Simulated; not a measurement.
# SrB3Te: what a guessed cell relaxes into, part 2 of 3

The task: take a trial cell of SrB3Te to zero force and stress.

DFT PBE, scalar-relativistic, plane waves, PAW. The steps go on from the part before.

## 3. A loose first relaxation

input.yaml reads:

```yaml
crystal:
  lattice:
    - [4.29452704, 0.0, 0.0]
    - [0.0, 4.29452704, 0.0]
    - [0.0, 0.0, 4.29452704]
  atoms:
    - { symbol: Sr, position: [0.0, 0.0, 0.0] }
    - { symbol: B, position: [0.0, 0.5, 0.5] }
    - { symbol: B, position: [0.5, 0.0, 0.5] }
    - { symbol: B, position: [0.5, 0.5, 0.0] }
    - { symbol: Te, position: [0.5, 0.5, 0.5] }
basis:
  ecutwfc: 420
kpoints:
  mp_grid: { grid: [4, 4, 4] }
hamiltonian:
  xc: pbe
scf:
  occupations: { method: gaussian, width: 0.1 }
  lower_state_search: "off"
output:
  forces: true
  stress: true
  eigenvalues: true
relax:
  adjacent_minimum: "off"
  f_tol: 0.04
  max_steps: 70
  cell: { stress_tol: 0.4 }
```

The run is started by

```sh
> dft run input.yaml --threads 1 --pin off --max-ram 2048MiB --backend cpu --events-out ev --progress --plain --runs-dir out
```

Output:

```text
Warning: RAYON_NUM_THREADS=1 ignored (pool sized by the plan → 1); use --threads N
Engine: dft, aarch64-unknown-linux-gnu
Pseudopotentials: kind: paw
Pseudopotential: Sr, paw, valence charge 10, recommended cutoff 420 eV (normal), Sr.paw
Pseudopotential: B, paw, valence charge 3, recommended cutoff 420 eV (normal), B.paw
Pseudopotential: Te, paw, valence charge 16, recommended cutoff 420 eV (normal), Te.paw
Functional definition: PBE
  parameter kappa = 0.804
  parameter beta = 0.06672455060314922
  exchange = pbe_x(kappa = kappa, mu = beta*pi^2/3)
  correlation = pbe_c(beta = beta)
Crystal: 5 atoms, lattice volume = 79.204 Å³
Basis set: ecut = 420 eV, 1551 PW (Γ), exchange–correlation on 60×60×60 points (8 copies of the dense FFT grid, shifted against one another)
Bands: 23, of which v1, the nominal top of the filled ones, is band 18 counted from 1 (17 counted from 0)
Symmetry: 48 space group operations
Space group: Pm-3m (ITA 221), of the structure as read, at distance tolerance 4.3e-5 Å
k-points: 10 of 64
Non-local potential: Sr, projectors of the file, l = 0: 3, l = 1: 2, l = 2: 2
Non-local potential: B, projectors of the file, l = 0: 2, l = 1: 2, l = 2: 1
Non-local potential: Te, projectors of the file, l = 0: 2, l = 1: 2, l = 2: 2, l = 3: 2
PAW form: soft (Blöchl's): semilocal exchange-correlation on the pseudo side does not see the compensation charge
PAW one-centre angular grid: Sr, 110 points (default); XC on 64 Gauss nodes
PAW one-centre angular grid: B, 110 points (default); XC on 64 Gauss nodes
PAW one-centre angular grid: Te, 590 points (default); XC on 64 Gauss nodes
Initial density: superposition of atomic densities (neutral atoms: chi_scale 0, normalization atom), corrected by the library's trained network
Initial wavefunctions: pseudopotential atomic-orbital guess
Functional: x = pbe(κ = 0.804, μ = 0.2195149727645171), c = pbe(β = 0.06672455060314922)
SCF iter   1: F=—  HF=-10983.187172 eV  |F-HF|=—  |Δ(HF+E_count)|=         —  Δρ=9.47e-3  dr2=5.44e-2  ethr=1.77e-3  ⟨swp⟩=8.2  Hψ=1334  notcnv=0
preconditioner: auto → Kerker (q_TF=auto, 2.381 Å⁻¹)  [metal: Δε(μ)=0.087 eV  Ē_g=10.692 eV  σ=0.100 eV  W_gap=0.41  n_scr=18 (ndim 8)  ℏωp=20.0 eV  f_vac=0.000  D(μ)=3.88/eV (n_scr^D=32)]
SCF iter   2: F=—  HF=-10983.179617 eV  |F-HF|=—  |Δ(HF+E_count)|=   7.55e-3  Δρ=5.65e-3  dr2=2.15e-2  ethr=1.55e-4  ⟨swp⟩=1.1  Hψ=313  notcnv=0
SCF iter   3: F=—  HF=-10983.174702 eV  |F-HF|=—  |Δ(HF+E_count)|=   4.91e-3  Δρ=8.30e-4  dr2=7.57e-4  ethr=6.15e-5  ⟨swp⟩=2.4  Hψ=390  notcnv=0
SCF iter   4: F=—  HF=-10983.174567 eV  |F-HF|=—  |Δ(HF+E_count)|=   1.35e-4  Δρ=4.22e-4  dr2=1.94e-4  ethr=2.16e-6  ⟨swp⟩=2.0  Hψ=357  notcnv=0
SCF iter   5: F=—  HF=-10983.174576 eV  |F-HF|=—  |Δ(HF+E_count)|=   9.72e-6  Δρ=1.04e-4  dr2=8.61e-6  ethr=5.54e-7  ⟨swp⟩=2.0  Hψ=291  notcnv=0
SCF iter   6: F=—  HF=-10983.174518 eV  |F-HF|=—  |Δ(HF+E_count)|=   5.84e-5  Δρ=2.55e-5  dr2=6.80e-7  ethr=2.46e-8  ⟨swp⟩=2.9  Hψ=406  notcnv=0
SCF iter   7: F=-10983.174518 eV  HF=-10983.174518 eV  |F-HF|=2.14e-8  |Δ(HF+E_count)|=   5.90e-8  Δρ=5.37e-6  dr2=3.52e-8  ethr=2.86e-10  ⟨swp⟩=10.4  Hψ=1223  notcnv=0
SCF 1 converged in 7 iterations: F = -10983.174518 eV  dr2 = 3.52e-8
relax step   1: F+E_penalty+E_count = -10983.17451796 eV  Δ(F+E_penalty+E_count) = +0.000e0 eV  max|allowed force component| = 1.528e-29 eV/Å  Δτ_max = 0.0000 Å  P = +16.972 GPa  Ω = 79.204 Å³  (7 SCF iters, dr2 threshold 1.00e-7 eV, accepted)
Crystal: 5 atoms, lattice volume = 91.361 Å³
Basis set: ecut = 420 eV, 1791 PW (Γ), exchange–correlation on 60×60×60 points (8 copies of the dense FFT grid, shifted against one another)
Initial density: handed on by an earlier stage of this run
Initial wavefunctions: those handed on with the density
iter 1 solved again at ethr=6.48e-4 eV; its pass at ethr=3.10e-3 eV (dr2=2.27e-1 eV) is discarded
SCF iter   1: F=—  HF=-10984.020536 eV  |F-HF|=—  |Δ(HF+E_count)|=         —  Δρ=1.33e-2  dr2=2.30e-1  ethr=6.48e-4  ⟨swp⟩=1.1  Hψ=1556  notcnv=0
preconditioner: auto → Kerker (q_TF=auto, 2.325 Å⁻¹)  [metal: Δε(μ)=0.089 eV  Ē_g=10.238 eV  σ=0.100 eV  W_gap=0.44  n_scr=18 (ndim 8)  ℏωp=18.6 eV  f_vac=0.000  D(μ)=6.59/eV (n_scr^D=80)]
SCF iter   2: F=—  HF=-10983.967533 eV  |F-HF|=—  |Δ(HF+E_count)|=   5.30e-2  Δρ=7.42e-3  dr2=7.52e-2  ethr=6.48e-4  ⟨swp⟩=1.9  Hψ=270  notcnv=0
SCF iter   3: F=—  HF=-10983.943301 eV  |F-HF|=—  |Δ(HF+E_count)|=   2.42e-2  Δρ=1.08e-3  dr2=3.02e-3  ethr=2.15e-4  ⟨swp⟩=2.0  Hψ=364  notcnv=0
SCF iter   4: F=—  HF=-10983.942455 eV  |F-HF|=—  |Δ(HF+E_count)|=   8.45e-4  Δρ=3.21e-4  dr2=2.78e-4  ethr=8.62e-6  ⟨swp⟩=2.0  Hψ=320  notcnv=0
SCF iter   5: F=—  HF=-10983.942315 eV  |F-HF|=—  |Δ(HF+E_count)|=   1.40e-4  Δρ=9.40e-5  dr2=1.56e-5  ethr=7.93e-7  ⟨swp⟩=2.9  Hψ=413  notcnv=0
SCF iter   6: F=-10983.942311 eV  HF=-10983.942311 eV  |F-HF|=8.84e-9  |Δ(HF+E_count)|=   4.29e-6  Δρ=1.52e-5  dr2=1.68e-7  ethr=1.43e-9  ⟨swp⟩=7.7  Hψ=1388  notcnv=0
SCF 2 converged in 6 iterations: F = -10983.942311 eV  dr2 = 1.68e-7
relax step   2: F+E_penalty+E_count = -10983.94231089 eV  Δ(F+E_penalty+E_count) = -7.678e-1 eV  max|allowed force component| = 2.682e-29 eV/Å  Δτ_max = 0.0000 Å  P = +4.402 GPa  Ω = 91.361 Å³  energy of the carried Pulay correction = -6.337e-3 eV  (6 SCF iters, dr2 threshold 5.00e-7 eV, accepted)
Crystal: 5 atoms, lattice volume = 96.542 Å³
Basis set: ecut = 420 eV, 1863 PW (Γ), exchange–correlation on 60×60×60 points (8 copies of the dense FFT grid, shifted against one another)
iter 1 solved again at ethr=1.58e-4 eV; its pass at ethr=3.10e-3 eV (dr2=5.53e-2 eV) is discarded
SCF iter   1: F=—  HF=-10984.038445 eV  |F-HF|=—  |Δ(HF+E_count)|=         —  Δρ=5.80e-3  dr2=5.85e-2  ethr=1.58e-4  ⟨swp⟩=1.1  Hψ=1369  notcnv=0
preconditioner: auto → Kerker (q_TF=auto, 2.304 Å⁻¹)  [metal: Δε(μ)=0.017 eV  Ē_g=10.144 eV  σ=0.100 eV  W_gap=0.10  n_scr=18 (ndim 8)  ℏωp=18.1 eV  f_vac=0.000  D(μ)=8.25/eV (n_scr^D=92)]
SCF iter   2: F=—  HF=-10984.026462 eV  |F-HF|=—  |Δ(HF+E_count)|=   1.20e-2  Δρ=2.94e-3  dr2=1.55e-2  ethr=1.58e-4  ⟨swp⟩=1.3  Hψ=246  notcnv=0
SCF iter   3: F=—  HF=-10984.022147 eV  |F-HF|=—  |Δ(HF+E_count)|=   4.31e-3  Δρ=5.65e-4  dr2=6.48e-4  ethr=4.42e-5  ⟨swp⟩=2.0  Hψ=285  notcnv=0
SCF iter   4: F=—  HF=-10984.022020 eV  |F-HF|=—  |Δ(HF+E_count)|=   1.27e-4  Δρ=1.95e-4  dr2=7.28e-5  ethr=1.85e-6  ⟨swp⟩=2.0  Hψ=310  notcnv=0
SCF iter   5: F=—  HF=-10984.022024 eV  |F-HF|=—  |Δ(HF+E_count)|=   4.08e-6  Δρ=4.91e-5  dr2=3.59e-6  ethr=2.08e-7  ⟨swp⟩=2.0  Hψ=344  notcnv=0
SCF iter   6: F=-10984.022023 eV  HF=-10984.022023 eV  |F-HF|=5.42e-9  |Δ(HF+E_count)|=   6.72e-7  Δρ=7.67e-6  dr2=4.39e-8  ethr=1.43e-9  ⟨swp⟩=8.8  Hψ=1196  notcnv=0
SCF 3 converged in 6 iterations: F = -10984.022023 eV  dr2 = 4.39e-8
relax step   3: F+E_penalty+E_count = -10984.02202347 eV  Δ(F+E_penalty+E_count) = -7.971e-2 eV  max|allowed force component| = 2.682e-30 eV/Å  Δτ_max = 0.0000 Å  P = +1.274 GPa  Ω = 96.542 Å³  energy of the carried Pulay correction = -8.772e-3 eV  (6 SCF iters, dr2 threshold 5.00e-7 eV, accepted)
Crystal: 5 atoms, lattice volume = 98.824 Å³
Basis set: ecut = 420 eV, 1935 PW (Γ), exchange–correlation on 60×60×60 points (8 copies of the dense FFT grid, shifted against one another)
iter 1 solved again at ethr=5.43e-5 eV; its pass at ethr=3.10e-3 eV (dr2=1.90e-2 eV) is discarded
SCF iter   1: F=—  HF=-10984.041168 eV  |F-HF|=—  |Δ(HF+E_count)|=         —  Δρ=3.17e-3  dr2=1.97e-2  ethr=5.43e-5  ⟨swp⟩=1.0  Hψ=1358  notcnv=0
preconditioner: auto → Kerker (q_TF=auto, 2.295 Å⁻¹)  [metal: Δε(μ)=0.062 eV  Ē_g=10.081 eV  σ=0.100 eV  W_gap=0.34  n_scr=18 (ndim 8)  ℏωp=17.9 eV  f_vac=0.000  D(μ)=7.17/eV (n_scr^D=80)]
SCF iter   2: F=—  HF=-10984.036771 eV  |F-HF|=—  |Δ(HF+E_count)|=   4.40e-3  Δρ=1.64e-3  dr2=5.64e-3  ethr=5.43e-5  ⟨swp⟩=1.6  Hψ=252  notcnv=0
SCF iter   3: F=—  HF=-10984.035134 eV  |F-HF|=—  |Δ(HF+E_count)|=   1.64e-3  Δρ=2.64e-4  dr2=1.89e-4  ethr=1.61e-5  ⟨swp⟩=2.0  Hψ=294  notcnv=0
SCF iter   4: F=—  HF=-10984.035155 eV  |F-HF|=—  |Δ(HF+E_count)|=   2.10e-5  Δρ=1.04e-4  dr2=2.64e-5  ethr=5.39e-7  ⟨swp⟩=2.0  Hψ=305  notcnv=0
SCF iter   5: F=—  HF=-10984.035147 eV  |F-HF|=—  |Δ(HF+E_count)|=   8.43e-6  Δρ=2.83e-5  dr2=1.60e-6  ethr=7.55e-8  ⟨swp⟩=2.2  Hψ=337  notcnv=0
SCF iter   6: F=-10984.035146 eV  HF=-10984.035146 eV  |F-HF|=5.57e-8  |Δ(HF+E_count)|=   3.76e-7  Δρ=6.54e-6  dr2=7.95e-8  ethr=1.43e-9  ⟨swp⟩=7.8  Hψ=1152  notcnv=0
SCF 4 converged in 6 iterations: F = -10984.035146 eV  dr2 = 7.95e-8
relax step   4: F+E_penalty+E_count = -10984.03514642 eV  Δ(F+E_penalty+E_count) = -1.312e-2 eV  max|allowed force component| = 3.911e-30 eV/Å  Δτ_max = 0.0000 Å  P = +0.689 GPa  Ω = 98.824 Å³  energy of the carried Pulay correction = -9.801e-3 eV  (6 SCF iters, dr2 threshold 5.00e-7 eV, accepted)
Crystal: 5 atoms, lattice volume = 101.650 Å³
iter 1 solved again at ethr=2.70e-5 eV; its pass at ethr=3.10e-3 eV (dr2=9.47e-3 eV) is discarded
SCF iter   1: F=—  HF=-10984.039449 eV  |F-HF|=—  |Δ(HF+E_count)|=         —  Δρ=2.30e-3  dr2=9.99e-3  ethr=2.70e-5  ⟨swp⟩=1.3  Hψ=1353  notcnv=0
preconditioner: auto → Kerker (q_TF=auto, 2.284 Å⁻¹)  [metal: Δε(μ)=0.049 eV  Ē_g=10.011 eV  σ=0.100 eV  W_gap=0.27  n_scr=18 (ndim 8)  ℏωp=17.7 eV  f_vac=0.000  D(μ)=6.05/eV (n_scr^D=56)]
SCF iter   2: F=—  HF=-10984.037071 eV  |F-HF|=—  |Δ(HF+E_count)|=   2.38e-3  Δρ=1.26e-3  dr2=3.35e-3  ethr=2.70e-5  ⟨swp⟩=2.0  Hψ=255  notcnv=0
SCF iter   3: F=—  HF=-10984.035945 eV  |F-HF|=—  |Δ(HF+E_count)|=   1.13e-3  Δρ=2.37e-4  dr2=1.91e-4  ethr=9.57e-6  ⟨swp⟩=2.0  Hψ=300  notcnv=0
SCF iter   4: F=—  HF=-10984.035983 eV  |F-HF|=—  |Δ(HF+E_count)|=   3.83e-5  Δρ=7.97e-5  dr2=1.79e-5  ethr=5.45e-7  ⟨swp⟩=2.1  Hψ=322  notcnv=0
SCF iter   5: F=—  HF=-10984.035977 eV  |F-HF|=—  |Δ(HF+E_count)|=   6.17e-6  Δρ=2.51e-5  dr2=1.10e-6  ethr=5.12e-8  ⟨swp⟩=2.7  Hψ=392  notcnv=0
SCF iter   6: F=-10984.035977 eV  HF=-10984.035977 eV  |F-HF|=2.45e-9  |Δ(HF+E_count)|=   2.27e-7  Δρ=4.83e-6  dr2=2.20e-8  ethr=1.43e-9  ⟨swp⟩=7.3  Hψ=1123  notcnv=0
SCF 5 converged in 6 iterations: F = -10984.035977 eV  dr2 = 2.20e-8
relax step   5: F+E_penalty+E_count = -10984.03597709 eV  Δ(F+E_penalty+E_count) = -8.307e-4 eV  max|allowed force component| = 5.075e-30 eV/Å  Δτ_max = 0.0000 Å  P = -0.578 GPa  Ω = 101.650 Å³  energy of the carried Pulay correction = -1.104e-2 eV  (6 SCF iters, dr2 threshold 5.00e-7 eV, accepted)
Crystal: 5 atoms, lattice volume = 100.340 Å³
iter 1 solved again at ethr=4.53e-6 eV; its pass at ethr=3.10e-3 eV (dr2=1.59e-3 eV) is discarded
SCF iter   1: F=—  HF=-10984.038860 eV  |F-HF|=—  |Δ(HF+E_count)|=         —  Δρ=9.63e-4  dr2=1.68e-3  ethr=4.53e-6  ⟨swp⟩=2.0  Hψ=1327  notcnv=0
preconditioner: auto → Kerker (q_TF=auto, 2.289 Å⁻¹)  [metal: Δε(μ)=0.048 eV  Ē_g=10.033 eV  σ=0.100 eV  W_gap=0.27  n_scr=18 (ndim 8)  ℏωp=17.8 eV  f_vac=0.000  D(μ)=6.96/eV (n_scr^D=80)]
SCF iter   2: F=—  HF=-10984.038493 eV  |F-HF|=—  |Δ(HF+E_count)|=   3.66e-4  Δρ=5.21e-4  dr2=5.31e-4  ethr=4.53e-6  ⟨swp⟩=1.5  Hψ=247  notcnv=0
SCF iter   3: F=—  HF=-10984.038328 eV  |F-HF|=—  |Δ(HF+E_count)|=   1.65e-4  Δρ=1.00e-4  dr2=2.86e-5  ethr=1.52e-6  ⟨swp⟩=2.0  Hψ=297  notcnv=0
SCF iter   4: F=—  HF=-10984.038414 eV  |F-HF|=—  |Δ(HF+E_count)|=   8.65e-5  Δρ=3.39e-5  dr2=2.84e-6  ethr=8.17e-8  ⟨swp⟩=2.3  Hψ=354  notcnv=0
iter 5 did not close the SCF: its close was put off for the readings that it lacked (scf_convergence_deferred on its scf_iter line)
SCF iter   5: F=-10984.038413 eV  HF=-10984.038414 eV  |F-HF|=5.13e-8  |Δ(HF+E_count)|=   8.83e-7  Δρ=9.43e-6  dr2=1.41e-7  ethr=8.11e-9  ⟨swp⟩=2.4  Hψ=380  notcnv=0
SCF iter   6: F=-10984.038413 eV  HF=-10984.038413 eV  |F-HF|=4.55e-11  |Δ(HF+E_count)|=   2.65e-8  Δρ=1.85e-6  dr2=2.18e-9  ethr=4.04e-10  ⟨swp⟩=3.5  Hψ=917  notcnv=0
the search or the solves at the SCF's close seem to have found levels that the self-consistency loop had missed (the run counts 1). By its estimate they hold under 1e-12 electrons; where the run keeps them, the occupations were computed again with them
SCF 6 converged in 6 iterations: F = -10984.038413 eV  dr2 = 2.18e-9
relax step   6: F+E_penalty+E_count = -10984.03841349 eV  Δ(F+E_penalty+E_count) = -2.436e-3 eV  max|allowed force component| = 7.389e-30 eV/Å  Δτ_max = 0.0000 Å  P = +0.102 GPa  Ω = 100.340 Å³  energy of the carried Pulay correction = -1.047e-2 eV  (6 SCF iters, dr2 threshold 5.00e-7 eV, accepted)
Basis set: ecut = 420 eV, 1935 PW (Γ), exchange–correlation on 64×64×64 points (8 copies of the dense FFT grid, shifted against one another)
Initial wavefunctions: pseudopotential atomic-orbital guess (no wavefunctions were taken with the density)
iter 1 solved again at ethr=1.85e-7 eV; its pass at ethr=3.10e-3 eV (dr2=6.46e-5 eV) is discarded
SCF iter   1: F=—  HF=-10984.057061 eV  |F-HF|=—  |Δ(HF+E_count)|=         —  Δρ=4.24e-4  dr2=1.80e-5  ethr=1.85e-7  ⟨swp⟩=4.3  Hψ=2187  notcnv=0
preconditioner: auto → Kerker (q_TF=auto, 2.289 Å⁻¹)  [metal: Δε(μ)=0.052 eV  Ē_g=10.033 eV  σ=0.100 eV  W_gap=0.29  n_scr=18 (ndim 8)  ℏωp=17.8 eV  f_vac=0.000  D(μ)=6.79/eV (n_scr^D=80)]
SCF iter   2: F=—  HF=-10984.057519 eV  |F-HF|=—  |Δ(HF+E_count)|=   4.57e-4  Δρ=2.23e-4  dr2=4.26e-6  ethr=5.13e-8  ⟨swp⟩=2.0  Hψ=307  notcnv=0
SCF iter   3: F=—  HF=-10984.057702 eV  |F-HF|=—  |Δ(HF+E_count)|=   1.83e-4  Δρ=2.35e-5  dr2=9.82e-8  ethr=1.22e-8  ⟨swp⟩=2.0  Hψ=316  notcnv=0
SCF iter   4: F=—  HF=-10984.057712 eV  |F-HF|=—  |Δ(HF+E_count)|=   1.06e-5  Δρ=3.22e-6  dr2=9.49e-9  ethr=2.80e-10  ⟨swp⟩=2.5  Hψ=380  notcnv=0
iter 5 did not close the SCF: its close was put off for the readings that it lacked (scf_convergence_deferred on its scf_iter line)
SCF iter   5: F=-10984.057712 eV  HF=-10984.057712 eV  |F-HF|=7.64e-11  |Δ(HF+E_count)|=   2.92e-9  Δρ=5.16e-7  dr2=2.75e-10  ethr=2.71e-11  ⟨swp⟩=2.0  Hψ=309  notcnv=0
SCF iter   6: F=-10984.057712 eV  HF=-10984.057712 eV  |F-HF|=0.00e0  |Δ(HF+E_count)|=  1.24e-10  Δρ=1.21e-7  dr2=2.71e-11  ethr=1.00e-12  ⟨swp⟩=3.5  Hψ=942  notcnv=0
SCF 7 converged in 6 iterations: F = -10984.057712 eV  dr2 = 2.71e-11
relax step   7: F+E_penalty+E_count = -10984.05771218 eV  Δ(F+E_penalty+E_count) = -1.930e-2 eV  max|allowed force component| = 1.670e-30 eV/Å  Δτ_max = 0.0000 Å  P = +0.265 GPa  Ω = 100.340 Å³  stress off target by 2.65e-1 GPa  SCF on the basis re-selected at this cell (its energy is not comparable with the rows above)  (6 SCF iters)
basis re-selected at this cell: Δ(F+E_penalty+E_count) = -1.930e-2 eV, ΔP = +0.163 GPa vs the last step (what re-selecting the basis moved, of the pressure what is left beyond the Pulay correction that the steps carried, after the strain that the cell walked since its last selection, with what the two solves' SCF thresholds leave and, on support functions, any second-order correction that the steps lacked; it is no measure of the basis error at this ecutwfc). The dense FFT grid was sized anew with the basis: this SCF ran on 32×32×32 points, the steps before it on 30×30×30, so part of this shift can come from that change (see relax.cell in the input reference). This SCF's stress stands 2.65e-1 GPa from its target on what of the cell is left free (relax.cell.stress_tol is 4.00e-1 GPa) and its largest allowed force component is 1.67e-30 eV/Å (relax.f_tol is 4.00e-2 eV/Å): within both
SCF converged after 6 iterations
Free energy (F): -10984.057712 eV
Harris-Foulkes:  -10984.057712 eV  (|F-HF|=0.00e0)
Internal energy: -10984.023795 eV  (E = F + TS)
E sigma→0 (E₀):  -10984.040754 eV
Entropy (-TS):   -0.033917 eV (-6.783 meV/atom)
Fermi energy:    7.795966 eV
--- Per-component energies (eV) ---
  E_band       = -365.726319
  E_kinetic    = 543.645203
  E_local      = -2251.761866  (includes V_loc(G=0)·N_el)
  E_nonlocal   = -65.094319
  E_hartree    = 1102.728695
  E_xc         = -385.378303
  E_vxc        = -369.353332  (∫ρ·V_xc dr)
  E_paw        = -7592.842786  (= ΣΔE_a)
  E_vpaw       = -428.619258  (= ΣTr[D̂ρ^β])
  E_aug_tail   = -0.000179  (compensation charges beyond the density's cutoff)
  E_ewald      = -2335.320241
  E_smearing   = -0.033917  (= −TS)
  E_closure    = 0.000000  (closes the sum)
  Σ components = -10984.057712   (vs F -10984.057712, Δ=0.00e0)
--- Forces (eV/Å), atoms counted from 1 ---
  atom   1  Sr    -0.00000000     0.00000000     0.00000000
  atom   2  B      0.00000000     0.00000000    -0.00000000
  atom   3  B     -0.00000000    -0.00000000     0.00000000
  atom   4  B      0.00000000     0.00000000    -0.00000000
  atom   5  Te    -0.00000000     0.00000000     0.00000000
  max |Σ_I F_I| component: 2.63e-30 eV/Å
--- Stress (GPa, compression-positive) ---
        0.265075       0.000000       0.000000
        0.000000       0.265075       0.000000
        0.000000       0.000000       0.265075
  P = ⅓ Tr σ = 0.2651 GPa (2.651 kbar)
--- Band table (eV; the first three rows and the last of 10) ---
  k-point 0: bands = ["-30.1353", "-30.1353", "-30.1133", "-30.1133", "-30.1133", "-27.4485", "-9.4399", "-9.4399", "-9.4399", "-6.0342", "2.0649", "2.0649", "2.0649", "2.8726", "2.8726", "4.5436", "8.9832", "8.9832", "8.9832", "9.1819", "9.1819", "9.1819", "11.3166"]
  k-point 1: bands = ["-30.1354", "-30.1353", "-30.1134", "-30.1134", "-30.1133", "-27.4477", "-9.4815", "-9.4359", "-9.4359", "-5.8732", "0.3018", "2.1472", "2.1472", "2.9980", "3.9008", "6.5109", "7.9726", "8.2665", "8.2665", "8.4719", "8.8465", "8.8465", "11.8522"]
  k-point 2: bands = ["-30.1355", "-30.1353", "-30.1135", "-30.1135", "-30.1133", "-27.4469", "-9.5218", "-9.4318", "-9.4318", "-5.6927", "-0.5757", "2.2349", "2.2349", "3.1415", "4.2994", "7.3021", "7.7243", "7.7739", "7.7739", "8.5635", "8.5635", "10.3919", "10.4232"]
  k-point 9: bands = ["-30.1356", "-30.1356", "-30.1137", "-30.1137", "-30.1137", "-27.4437", "-9.4813", "-9.4813", "-9.4813", "-5.2365", "-0.1122", "-0.1122", "-0.1122", "5.6761", "5.6761", "5.6761", "8.8284", "8.8284", "10.8749", "10.8749", "10.8749", "11.1794", "11.1794"]
--- Relaxed structure (6 steps of the walk, 6 accepted, 1 SCFs on fresh bases) ---
  F+E_penalty+E_count = -10984.05771218 eV   max|allowed force component| = 1.670e-30 eV/Å   (the final SCF, on the basis selected at the relaxed cell)
  cell:  # Å, volume = 100.3404 Å³
    - [4.646849773674836, -1.861732279574328e-33, -1.2839532962581573e-33]
    - [-3.916057553587379e-33, 4.646849773674836, -1.2839532962581572e-34]
    - [-1.0271626370065257e-33, -1.2839532962581572e-34, 4.646849773674836]
  atoms:
    - { symbol: Sr, position: [4.671473730365439e-36, -3.129887399689191e-36, -1.1678684326863601e-36] }
    - { symbol: B, position: [-3.2700316116170895e-36, 0.5, 0.5] }
    - { symbol: B, position: [0.5, 1.0744389581109573e-36, 0.5] }
    - { symbol: B, position: [0.5, 0.5, 7.007210596292155e-37] }
    - { symbol: Te, position: [0.5, 0.5, 0.5] }
```

Run time: 8.9 s. Hardware: 1 thread of Arm Neoverse V2, shared host; peak memory 0.35 GiB.

Relaxation path:

| step | E - E(step 1) (eV/cell) | largest force component (eV/Å) | pressure (GPa) | volume (Å³) |
| --- | --- | --- | --- | --- |
| 1 | 0.0000 | 0.0000 | 16.97 | 79.20 |
| 2 | -0.7678 | 0.0000 | 4.40 | 91.36 |
| 3 | -0.8475 | 0.0000 | 1.27 | 96.54 |
| 4 | -0.8606 | 0.0000 | 0.69 | 98.82 |
| 5 | -0.8615 | 0.0000 | -0.58 | 101.65 |
| 6 | -0.8639 | 0.0000 | 0.10 | 100.34 |
| 7 | -0.8832 | 0.0000 | 0.27 | 100.34 |

Step 1 is the start. Step 7 repeats the geometry before it on a plane-wave basis chosen anew for that cell, so its energy need not be comparable with the rows above.

|  | before | after | change |
| --- | --- | --- | --- |
| a (Å) | 4.295 | 4.647 | +8.2 % |
| b (Å) | 4.295 | 4.647 | +8.2 % |
| c (Å) | 4.295 | 4.647 | +8.2 % |
| volume (Å³/atom) | 15.84 | 20.07 | +26.7 % |
| shortest distance (Å) | 2.147 | 2.323 | +8.2 % |
| space group (0.01 Å) | Pm-3m | Pm-3m | same |

The run keeps the 48 symmetry operations of the start, so it could not have lowered the symmetry.

[end of part 2 of 3]
